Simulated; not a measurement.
**CuH2: what a guessed cell relaxes into**

Aim: relax a trial structure of CuH2 and see where it ends.

Computed with an electronic-structure code (DFT PBE, scalar-relativistic, plane waves, PAW, unless a step's input says otherwise).

## Step 1: The system as given

Symmetry: P4_2/mcm, No. 132, tetragonal system. Conventional cell: a = 3.733 Å, b = 3.733 Å, c = 3.919 Å, α = 90.00°, β = 90.00°, γ = 90.00°. Cu (site symmetry -42m) is surrounded by 4 H at 1.53 Å. Around H (site symmetry m2m) lie 2 Cu at 1.53 Å.

Structure file:

```
Cu H
1.0
     3.73333    0.00000    0.00000
     0.00000    3.73333    0.00000
     0.00000    0.00000    3.91884
Cu H
2 4
Direct
  0.00000 0.00000 0.75000
  0.00000 0.00000 0.25000
  0.22252 0.22252 0.00000
  0.77748 0.77748 0.00000
  0.22252 0.77748 0.50000
  0.77748 0.22252 0.50000
```

A structure generator made this guess: random cell by space group and Wyckoff sites (P4_2/mcm, No. 132). Lengths come from tabulated atomic sizes and are only a guess.

## Step 2: Probe: one point on a coarse mesh

The input, input.yaml:

```yaml
crystal:
  lattice:
    - [3.73333104, 0.0, 0.0]
    - [0.0, 3.73333104, 0.0]
    - [0.0, 0.0, 3.9188415]
  atoms:
    - { symbol: Cu, position: [0.0, 0.0, 0.75] }
    - { symbol: Cu, position: [0.0, 0.0, 0.25] }
    - { symbol: H, position: [0.22251883, 0.22251883, 0.0] }
    - { symbol: H, position: [0.77748117, 0.77748117, 0.0] }
    - { symbol: H, position: [0.22251883, 0.77748117, 0.5] }
    - { symbol: H, position: [0.77748117, 0.22251883, 0.5] }
basis:
  ecutwfc: 420
kpoints:
  mp_grid: { grid: [6, 6, 4] }
hamiltonian:
  xc: pbe
scf:
  occupations: { method: gaussian, width: 0.1 }
  lower_state_search: "off"
output:
  forces: true
  stress: true
  eigenvalues: true
```

Command:

```sh
$ dft run input.yaml --threads 1 --pin off --max-ram 2560MiB --backend cpu --events-out ev --progress --plain --runs-dir out
```

The log of the run, cut to the lines that bear on the results:

```text
[...]
SCF converged after 7 iterations
Free energy (F): -13308.287505 eV
[...]
E sigma→0 (E₀):  -13308.284870 eV
Entropy (-TS):   -0.005270 eV (-0.878 meV/atom)
Fermi energy:    5.601164 eV
[...]
--- Forces (eV/Å), atoms counted from 1 ---
  atom   1  Cu     0.00000000     0.00000000     0.00000000
  atom   2  Cu     0.00000000     0.00000000     0.00000000
  atom   3  H      0.67904562     0.67904562     0.00000000
  atom   4  H     -0.67904562    -0.67904562     0.00000000
  atom   5  H      0.67904562    -0.67904562     0.00000000
  atom   6  H     -0.67904562     0.67904562     0.00000000
[...]
--- Stress (GPa, compression-positive) ---
        6.505365       0.000000       0.000000
        0.000000       6.505365       0.000000
        0.000000       0.000000      93.084479
  P = ⅓ Tr σ = 35.3651 GPa (353.651 kbar)
--- Band table (eV; the first three rows and the last of 30) ---
  k-point 0: bands = ["-107.8354", "-107.6958", "-65.9556", "-65.0734", "-64.9964", "-64.9964", "-64.8948", "-64.8948", "-3.7807", "-0.8633", "-0.8633", "-0.1238", "0.5604", "1.8753", "2.8444", "2.8897", "3.4909", "3.6246", "3.6246", "4.4978", "5.2873", "5.2873", "12.0360", "13.1809", [...]
[...]
```

Run time: 4 s. Hardware: 1 thread of Intel Xeon at 2.70GHz, shared host; peak memory 0.35 GiB.

Read-out: pressure 35.4 GPa, largest force 0.96 eV/Å, gap on this mesh none (metal). A guess like this is first relaxed loosely on the coarse mesh.

## Step 3: Rough relaxation on the coarse mesh

Edit input.yaml of step 2 so:

```diff
@@ -25 +25,6 @@
   eigenvalues: true
+relax:
+  adjacent_minimum: "off"
+  f_tol: 0.04
+  max_steps: 70
+  cell: { stress_tol: 0.4 }
```

Command:

```sh
$ dft run input.yaml --threads 1 --pin off --max-ram 2560MiB --backend cpu --events-out ev --progress --plain --runs-dir out
```

The log of the run:

```text
Warning: RAYON_NUM_THREADS=1 ignored (pool sized by the plan → 1); use --threads N
Engine: dft, x86_64-unknown-linux-gnu
Pseudopotentials: kind: paw
Pseudopotential: Cu, paw, valence charge 19, recommended cutoff 420 eV (normal), Cu.paw
Pseudopotential: H, paw, valence charge 1, recommended cutoff 420 eV (normal), H.paw
Functional definition: PBE
  parameter kappa = 0.804
  parameter beta = 0.06672455060314922
  exchange = pbe_x(kappa = kappa, mu = beta*pi^2/3)
  correlation = pbe_c(beta = beta)
Crystal: 6 atoms, lattice volume = 54.620 Å³
Basis set: ecut = 420 eV, 1053 PW (Γ), exchange–correlation on 50×50×54 points (8 copies of the dense FFT grid, shifted against one another)
Bands: 27, of which v1, the nominal top of the filled ones, is band 21 counted from 1 (20 counted from 0)
Symmetry: 16 space group operations
Space group: P42/mcm (ITA 132), of the structure as read, at distance tolerance 3.8e-5 Å
k-points: 30 of 144
Non-local potential: Cu, projectors of the file, l = 0: 3, l = 1: 2, l = 2: 3, l = 3: 1
Non-local potential: H, projectors of the file, l = 0: 2, l = 1: 1
PAW form: soft (Blöchl's): semilocal exchange-correlation on the pseudo side does not see the compensation charge
PAW one-centre angular grid: Cu, 590 points (default); XC on 64 Gauss nodes
PAW one-centre angular grid: H, 110 points (default); XC on 64 Gauss nodes
Initial density: superposition of atomic densities (neutral atoms: chi_scale 0, normalization atom), corrected by the library's trained network
Initial wavefunctions: pseudopotential atomic-orbital guess
Functional: x = pbe(κ = 0.804, μ = 0.2195149727645171), c = pbe(β = 0.06672455060314922)
SCF iter   1: F=—  HF=-13308.294371 eV  |F-HF|=—  |Δ(HF+E_count)|=         —  Δρ=1.24e-2  dr2=2.83e-2  ethr=1.77e-3  ⟨swp⟩=5.3  Hψ=3569  notcnv=0  defer=4
preconditioner: auto → LDOS  [insulator: Δε(μ)=0.125 eV  Ē_g=10.943 eV  σ=0.100 eV  W_gap=0.62  n_scr=18 (ndim 8)  ℏωp=25.6 eV  f_vac=0.161  D(μ)=1.03/eV (n_scr^D=6)  ε∞_Penn≈6.5  β→1.0]
SCF iter   2: F=—  HF=-13308.291505 eV  |F-HF|=—  |Δ(HF+E_count)|=   2.87e-3  Δρ=7.09e-3  dr2=1.34e-2  ethr=6.75e-5  ⟨swp⟩=2.1  Hψ=1703  notcnv=0  defer=37
SCF iter   3: F=—  HF=-13308.293948 eV  |F-HF|=—  |Δ(HF+E_count)|=   2.44e-3  Δρ=8.93e-3  dr2=2.43e-2  ethr=3.19e-5  ⟨swp⟩=2.0  Hψ=1540  notcnv=0  defer=37
SCF iter   4: F=—  HF=-13308.287715 eV  |F-HF|=—  |Δ(HF+E_count)|=   6.23e-3  Δρ=1.56e-3  dr2=8.50e-4  ethr=3.19e-5  ⟨swp⟩=2.0  Hψ=1243  notcnv=0  defer=33
SCF iter   5: F=—  HF=-13308.287522 eV  |F-HF|=—  |Δ(HF+E_count)|=   1.93e-4  Δρ=9.06e-5  dr2=4.24e-6  ethr=2.02e-6  ⟨swp⟩=2.0  Hψ=1139  notcnv=0  defer=30
SCF iter   6: F=—  HF=-13308.287505 eV  |F-HF|=—  |Δ(HF+E_count)|=   1.73e-5  Δρ=2.74e-5  dr2=2.53e-7  ethr=1.01e-8  ⟨swp⟩=2.1  Hψ=1220  notcnv=0  defer=30
SCF iter   7: F=-13308.287505 eV  HF=-13308.287505 eV  |F-HF|=1.05e-8  |Δ(HF+E_count)|=   1.91e-8  Δρ=6.37e-6  dr2=1.38e-8  ethr=2.38e-10  ⟨swp⟩=8.1  Hψ=3474  notcnv=0
SCF 1 converged in 7 iterations: F = -13308.287505 eV  dr2 = 1.38e-8
relax step   1: F+E_penalty+E_count = -13308.28750463 eV  Δ(F+E_penalty+E_count) = +0.000e0 eV  max|allowed force component| = 6.790e-1 eV/Å  Δτ_max = 0.0000 Å  P = +35.365 GPa  Ω = 54.620 Å³  (7 SCF iters, dr2 threshold 1.00e-7 eV, accepted)
Crystal: 6 atoms, lattice volume = 57.384 Å³
Basis set: ecut = 420 eV, 1117 PW (Γ), exchange–correlation on 50×50×54 points (8 copies of the dense FFT grid, shifted against one another)
Initial density: handed on by an earlier stage of this run
Initial wavefunctions: those handed on with the density
iter 1 solved again at ethr=2.48e-4 eV; its pass at ethr=3.10e-3 eV (dr2=1.04e-1 eV) is discarded
SCF iter   1: F=—  HF=-13309.574966 eV  |F-HF|=—  |Δ(HF+E_count)|=         —  Δρ=1.68e-2  dr2=1.05e-1  ethr=2.48e-4  ⟨swp⟩=1.4  Hψ=4089  notcnv=0
preconditioner: auto → LDOS  [insulator: Δε(μ)=0.139 eV  Ē_g=10.617 eV  σ=0.100 eV  W_gap=0.60  n_scr=18 (ndim 8)  ℏωp=25.0 eV  f_vac=0.164  D(μ)=1.07/eV (n_scr^D=6)  ε∞_Penn≈6.5  β→1.0]
SCF iter   2: F=—  HF=-13309.585863 eV  |F-HF|=—  |Δ(HF+E_count)|=   1.09e-2  Δρ=2.17e-2  dr2=1.46e-1  ethr=2.48e-4  ⟨swp⟩=2.1  Hψ=1542  notcnv=0
SCF iter   3: F=—  HF=-13309.554392 eV  |F-HF|=—  |Δ(HF+E_count)|=   3.15e-2  Δρ=1.83e-3  dr2=9.60e-4  ethr=2.48e-4  ⟨swp⟩=2.0  Hψ=1506  notcnv=0  defer=39
SCF iter   4: F=—  HF=-13309.554660 eV  |F-HF|=—  |Δ(HF+E_count)|=   2.68e-4  Δρ=1.17e-3  dr2=4.58e-4  ethr=2.28e-6  ⟨swp⟩=2.4  Hψ=1096  notcnv=0  defer=39
SCF iter   5: F=—  HF=-13309.554616 eV  |F-HF|=—  |Δ(HF+E_count)|=   4.43e-5  Δρ=2.80e-4  dr2=2.93e-5  ethr=1.09e-6  ⟨swp⟩=1.7  Hψ=994  notcnv=0  defer=39
SCF iter   6: F=-13309.554611 eV  HF=-13309.554611 eV  |F-HF|=5.33e-8  |Δ(HF+E_count)|=   4.91e-6  Δρ=2.74e-5  dr2=2.58e-7  ethr=1.43e-9  ⟨swp⟩=7.8  Hψ=4259  notcnv=0
SCF 2 converged in 6 iterations: F = -13309.554611 eV  dr2 = 2.58e-7
relax step   2: F+E_penalty+E_count = -13309.55461098 eV  Δ(F+E_penalty+E_count) = -1.267e0 eV  max|allowed force component| = 3.401e-1 eV/Å  Δτ_max = 0.0032 Å  P = +20.625 GPa  Ω = 57.384 Å³  energy of the carried Pulay correction = -3.087e-3 eV  (6 SCF iters, dr2 threshold 6.00e-7 eV, accepted)
Crystal: 6 atoms, lattice volume = 59.712 Å³
Basis set: ecut = 420 eV, 1183 PW (Γ), exchange–correlation on 50×50×54 points (8 copies of the dense FFT grid, shifted against one another)
iter 1 solved again at ethr=2.34e-4 eV; its pass at ethr=3.10e-3 eV (dr2=9.83e-2 eV) is discarded
SCF iter   1: F=—  HF=-13310.326022 eV  |F-HF|=—  |Δ(HF+E_count)|=         —  Δρ=1.62e-2  dr2=9.83e-2  ethr=2.34e-4  ⟨swp⟩=1.6  Hψ=4671  notcnv=0
preconditioner: auto → LDOS  [insulator: Δε(μ)=0.131 eV  Ē_g=10.150 eV  σ=0.100 eV  W_gap=0.56  n_scr=18 (ndim 8)  ℏωp=24.5 eV  f_vac=0.156  D(μ)=1.27/eV (n_scr^D=6)  ε∞_Penn≈6.8  β→1.0]
SCF iter   2: F=—  HF=-13310.324163 eV  |F-HF|=—  |Δ(HF+E_count)|=   1.86e-3  Δρ=1.60e-2  dr2=7.71e-2  ethr=2.34e-4  ⟨swp⟩=2.2  Hψ=1425  notcnv=0
SCF iter   3: F=—  HF=-13310.308400 eV  |F-HF|=—  |Δ(HF+E_count)|=   1.58e-2  Δρ=4.66e-3  dr2=8.30e-3  ethr=1.84e-4  ⟨swp⟩=2.0  Hψ=1544  notcnv=0  defer=39
SCF iter   4: F=—  HF=-13310.306718 eV  |F-HF|=—  |Δ(HF+E_count)|=   1.68e-3  Δρ=9.07e-4  dr2=3.00e-4  ethr=1.98e-5  ⟨swp⟩=2.2  Hψ=1065  notcnv=0  defer=39
SCF iter   5: F=—  HF=-13310.306675 eV  |F-HF|=—  |Δ(HF+E_count)|=   4.30e-5  Δρ=1.98e-4  dr2=1.11e-5  ethr=7.15e-7  ⟨swp⟩=2.0  Hψ=1158  notcnv=0  defer=39
SCF iter   6: F=-13310.306674 eV  HF=-13310.306674 eV  |F-HF|=4.55e-7  |Δ(HF+E_count)|=   7.85e-7  Δρ=3.93e-5  dr2=5.58e-7  ethr=1.43e-9  ⟨swp⟩=7.4  Hψ=4318  notcnv=0
SCF 3 converged in 6 iterations: F = -13310.306674 eV  dr2 = 5.58e-7
relax step   3: F+E_penalty+E_count = -13310.30667366 eV  Δ(F+E_penalty+E_count) = -7.521e-1 eV  max|allowed force component| = 9.503e-2 eV/Å  Δτ_max = 0.0047 Å  P = +10.268 GPa  Ω = 59.712 Å³  energy of the carried Pulay correction = -5.572e-3 eV  (6 SCF iters, dr2 threshold 6.00e-7 eV, accepted)
[... from here on, the SCF cycles and remarks between the steps are left out ...]
relax step   4: F+E_penalty+E_count = -13310.71594167 eV  Δ(F+E_penalty+E_count) = -4.093e-1 eV  max|allowed force component| = 1.487e-1 eV/Å  Δτ_max = 0.0190 Å  P = +5.011 GPa  Ω = 60.191 Å³  energy of the carried Pulay correction = -6.071e-3 eV  (7 SCF iters, dr2 threshold 6.00e-7 eV, accepted)
relax step   5: F+E_penalty+E_count = -13310.94142511 eV  Δ(F+E_penalty+E_count) = -2.255e-1 eV  max|allowed force component| = 7.937e-2 eV/Å  Δτ_max = 0.0413 Å  P = +0.564 GPa  Ω = 56.551 Å³  energy of the carried Pulay correction = -2.172e-3 eV  (7 SCF iters, dr2 threshold 6.00e-7 eV, accepted)
relax step   6: F+E_penalty+E_count = -13311.00854718 eV  Δ(F+E_penalty+E_count) = -6.712e-2 eV  max|allowed force component| = 4.772e-2 eV/Å  Δτ_max = 0.0600 Å  P = +0.030 GPa  Ω = 51.542 Å³  energy of the carried Pulay correction = +3.627e-3 eV  (7 SCF iters, dr2 threshold 6.00e-7 eV, accepted)
relax step   7: F+E_penalty+E_count = -13311.01205272 eV  Δ(F+E_penalty+E_count) = -3.506e-3 eV  max|allowed force component| = 1.631e-2 eV/Å  Δτ_max = 0.0220 Å  P = +0.195 GPa  Ω = 50.273 Å³  energy of the carried Pulay correction = +5.185e-3 eV  (6 SCF iters, dr2 threshold 1.42e-7 eV, accepted)
relax step   8: F+E_penalty+E_count = -13311.01221923 eV  Δ(F+E_penalty+E_count) = -1.665e-4 eV  max|allowed force component| = 7.560e-4 eV/Å  Δτ_max = 0.0003 Å  P = +0.001 GPa  Ω = 50.633 Å³  energy of the carried Pulay correction = +4.738e-3 eV  (5 SCF iters, dr2 threshold 4.35e-7 eV, accepted)
relax step   9: F+E_penalty+E_count = -13311.08116964 eV  Δ(F+E_penalty+E_count) = -6.895e-2 eV  max|allowed force component| = 5.163e-4 eV/Å  Δτ_max = 0.0000 Å  P = +1.849 GPa  Ω = 50.633 Å³  stress off target by 5.31e0 GPa  SCF on the basis re-selected at this cell (its energy is not comparable with the rows above)  (7 SCF iters)
relax step  10: F+E_penalty+E_count = -13311.09509366 eV  Δ(F+E_penalty+E_count) = -1.392e-2 eV  max|allowed force component| = 1.840e-2 eV/Å  Δτ_max = 0.0124 Å  P = -0.138 GPa  Ω = 51.568 Å³  energy of the carried Pulay correction = -1.045e-3 eV  (6 SCF iters, dr2 threshold 6.00e-7 eV, accepted)
Basis set: ecut = 420 eV, 1025 PW (Γ), exchange–correlation on 48×48×72 points (8 copies of the dense FFT grid, shifted against one another)
iter 1 solved again at ethr=7.29e-8 eV; its pass at ethr=3.10e-3 eV (dr2=3.06e-5 eV) is discarded
SCF iter   1: F=—  HF=-13311.094744 eV  |F-HF|=—  |Δ(HF+E_count)|=         —  Δρ=5.17e-4  dr2=3.19e-6  ethr=7.29e-8  ⟨swp⟩=3.1  Hψ=5250  notcnv=0
preconditioner: auto → LDOS  [insulator: Δε(μ)=0.183 eV  Ē_g=9.919 eV  σ=0.100 eV  W_gap=0.60  n_scr=16 (ndim 8)  ℏωp=26.4 eV  f_vac=0.024  D(μ)=1.47/eV (n_scr^D=6)  ε∞_Penn≈8.1  β→1.0]
SCF iter   2: F=—  HF=-13311.096189 eV  |F-HF|=—  |Δ(HF+E_count)|=   1.45e-3  Δρ=1.61e-5  dr2=8.02e-8  ethr=7.60e-9  ⟨swp⟩=2.0  Hψ=1166  notcnv=0
SCF iter   3: F=—  HF=-13311.096189 eV  |F-HF|=—  |Δ(HF+E_count)|=   7.09e-8  Δρ=3.13e-5  dr2=2.78e-7  ethr=9.14e-12  ⟨swp⟩=6.4  Hψ=4030  notcnv=0
SCF iter   4: F=-13311.096189 eV  HF=-13311.096189 eV  |F-HF|=1.14e-9  |Δ(HF+E_count)|=   7.39e-8  Δρ=1.61e-6  dr2=1.45e-9  ethr=9.14e-12  ⟨swp⟩=3.0  Hψ=3430  notcnv=0
SCF 11 converged in 4 iterations: F = -13311.096189 eV  dr2 = 1.45e-9
relax step  11: F+E_penalty+E_count = -13311.09618926 eV  Δ(F+E_penalty+E_count) = -1.096e-3 eV  max|allowed force component| = 1.833e-2 eV/Å  Δτ_max = 0.0000 Å  P = -0.125 GPa  Ω = 51.568 Å³  stress off target by 1.76e-1 GPa  SCF on the basis re-selected at this cell (its energy is not comparable with the rows above)  (4 SCF iters)
basis re-selected at this cell: Δ(F+E_penalty+E_count) = -1.096e-3 eV, ΔP = +0.013 GPa vs the last step (what re-selecting the basis moved, of the pressure what is left beyond the Pulay correction that the steps carried, after the strain that the cell walked since its last selection, with what the two solves' SCF thresholds leave and, on support functions, any second-order correction that the steps lacked; it is no measure of the basis error at this ecutwfc). The dense FFT grid was sized anew with the basis: this SCF ran on 24×24×36 points, the steps before it on 24×24×32, so part of this shift can come from that change (see relax.cell in the input reference). This SCF's stress stands 1.76e-1 GPa from its target on what of the cell is left free (relax.cell.stress_tol is 4.00e-1 GPa) and its largest allowed force component is 1.83e-2 eV/Å (relax.f_tol is 4.00e-2 eV/Å): within both
SCF converged after 4 iterations
Free energy (F): -13311.096189 eV
Harris-Foulkes:  -13311.096189 eV  (|F-HF|=1.14e-9)
Internal energy: -13311.088851 eV  (E = F + TS)
E sigma→0 (E₀):  -13311.092520 eV
Entropy (-TS):   -0.007338 eV (-1.223 meV/atom)
Fermi energy:    6.826334 eV
--- Per-component energies (eV) ---
  E_band       = -1105.369751
  E_kinetic    = 648.597883
  E_local      = -11043.784598  (includes V_loc(G=0)·N_el)
  E_nonlocal   = 780.230071
  E_hartree    = 4840.434638
  E_xc         = -212.957058
  E_vxc        = -274.814346  (∫ρ·V_xc dr)
  E_paw        = -3322.506605  (= ΣΔE_a)
  E_vpaw       = -896.466695  (= ΣTr[D̂ρ^β])
  E_aug_tail   = -0.003238  (compensation charges beyond the density's cutoff)
  E_ewald      = -5001.099945
  E_smearing   = -0.007338  (= −TS)
  E_closure    = 0.000000  (closes the sum)
  Σ components = -13311.096189   (vs F -13311.096189, Δ=0.00e0)
--- Forces (eV/Å), atoms counted from 1 ---
  atom   1  Cu     0.00000000     0.00000000    -0.00000000
  atom   2  Cu     0.00000000     0.00000000     0.00000000
  atom   3  H     -0.01832922    -0.01832922     0.00000000
  atom   4  H      0.01832922     0.01832922     0.00000000
  atom   5  H     -0.01832922     0.01832922     0.00000000
  atom   6  H      0.01832922    -0.01832922     0.00000000
  max |Σ_I F_I| component: 3.47e-18 eV/Å
--- Stress (GPa, compression-positive) ---
       -0.176181       0.000000       0.000000
        0.000000      -0.176181       0.000000
        0.000000       0.000000      -0.022889
  P = ⅓ Tr σ = -0.1251 GPa (-1.251 kbar)
--- Band table (eV; the first three rows and the last of 30) ---
  k-point 0: bands = ["-106.1989", "-106.1886", "-63.8151", "-63.7055", "-63.4626", "-63.4626", "-63.4521", "-63.4521", "-2.7702", "1.1547", "2.0950", "2.0950", "2.6332", "3.4134", "3.7861", "3.8613", "4.1930", "4.2740", "4.2740", "4.2945", "8.1714", "8.1714", "8.4128", "16.5915", "16.6271", "19.1379", "19.2065"]
  k-point 1: bands = ["-106.1974", "-106.1901", "-63.7992", "-63.7217", "-63.4611", "-63.4611", "-63.4536", "-63.4536", "-2.3788", "0.2494", "2.2137", "2.2137", "2.8222", "3.4779", "3.6844", "3.7947", "3.9972", "3.9972", "4.1562", "4.1584", "8.5099", "8.5099", "10.0559", "16.8218", "16.9002", "17.0391", "17.0391"]
  k-point 2: bands = ["-106.1937", "-106.1937", "-63.7605", "-63.7605", "-63.4579", "-63.4579", "-63.4568", "-63.4568", "-1.2724", "-1.2724", "2.3669", "2.3669", "3.2847", "3.2847", "3.6353", "3.6353", "3.7055", "3.7055", "4.0962", "4.0962", "8.8517", "8.8517", "13.6355", "13.6355", "16.0784", "16.0784", "17.5131"]
  k-point 29: bands = ["-106.1936", "-106.1936", "-63.7602", "-63.7602", "-63.4598", "-63.4598", "-63.4588", "-63.4588", "1.2139", "1.2139", "1.4972", "1.4972", "3.3960", "3.3960", "3.5228", "3.5228", "4.3114", "4.3114", "5.2570", "5.2570", "6.5805", "6.5805", "9.4810", "9.4810", "11.0712", "11.0712", "19.4611"]
--- Relaxed structure (9 steps of the walk, 9 accepted, 2 SCFs on fresh bases) ---
  F+E_penalty+E_count = -13311.09618926 eV   max|allowed force component| = 1.833e-2 eV/Å   (the final SCF, on the basis selected at the relaxed cell)
  cell:  # Å, volume = 51.5682 Å³
    - [3.2653474692188285, 0.0, 0.0]
    - [0.0, 3.2653474692188285, 0.0]
    - [0.0, 0.0, 4.836407692398811]
  atoms:
    - { symbol: Cu, position: [7.163483040061663e-19, 1.355253548119774e-19, 0.7500000000000001] }
    - { symbol: Cu, position: [7.163483040061663e-19, 1.3552535481197735e-19, 0.25] }
    - { symbol: H, position: [0.24136688821389307, 0.24136688821389307, 1.0238622947130527e-36] }
    - { symbol: H, position: [0.7586331117861068, 0.7586331117861068, 1.0238622947130527e-36] }
    - { symbol: H, position: [0.24136688821389307, 0.7586331117861068, 0.5] }
    - { symbol: H, position: [0.7586331117861068, 0.24136688821389307, 0.5] }
```

It took 40 s on 1 thread of Intel Xeon at 2.70GHz, shared host; peak memory 0.37 GiB.

Relaxation path:

```csv
step,E - E(step 1) (eV/cell),largest force component (eV/Å),pressure (GPa),volume (Å³)
1,0.0000,0.6790,35.37,54.62
2,-1.2671,0.3401,20.62,57.38
3,-2.0192,0.0950,10.27,59.71
4,-2.4284,0.1487,5.01,60.19
5,-2.6539,0.0794,0.56,56.55
6,-2.7210,0.0477,0.03,51.54
7,-2.7245,0.0163,0.19,50.27
8,-2.7247,0.0008,0.00,50.63
9,-2.7937,0.0005,1.85,50.63
10,-2.8076,0.0184,-0.14,51.57
11,-2.8087,0.0183,-0.13,51.57
```

Step 1 is the start. Steps 9, 11 each repeat the geometry before them on a plane-wave basis chosen anew, so the energy can jump there without any move.

|  | before | after | change |
| --- | --- | --- | --- |
| a (Å) | 3.733 | 3.265 | -12.5 % |
| b (Å) | 3.733 | 3.265 | -12.5 % |
| c (Å) | 3.919 | 4.836 | +23.4 % |
| volume (Å³/atom) | 9.10 | 8.59 | -5.6 % |
| shortest distance (Å) | 1.530 | 1.644 | +7.5 % |
| space group (0.01 Å) | P4_2/mcm | P4_2/mcm | same |

Forces and stress were held to the start's 16 operations: a distortion of lower symmetry was not tested.

(Continued in part 2 of 2.)
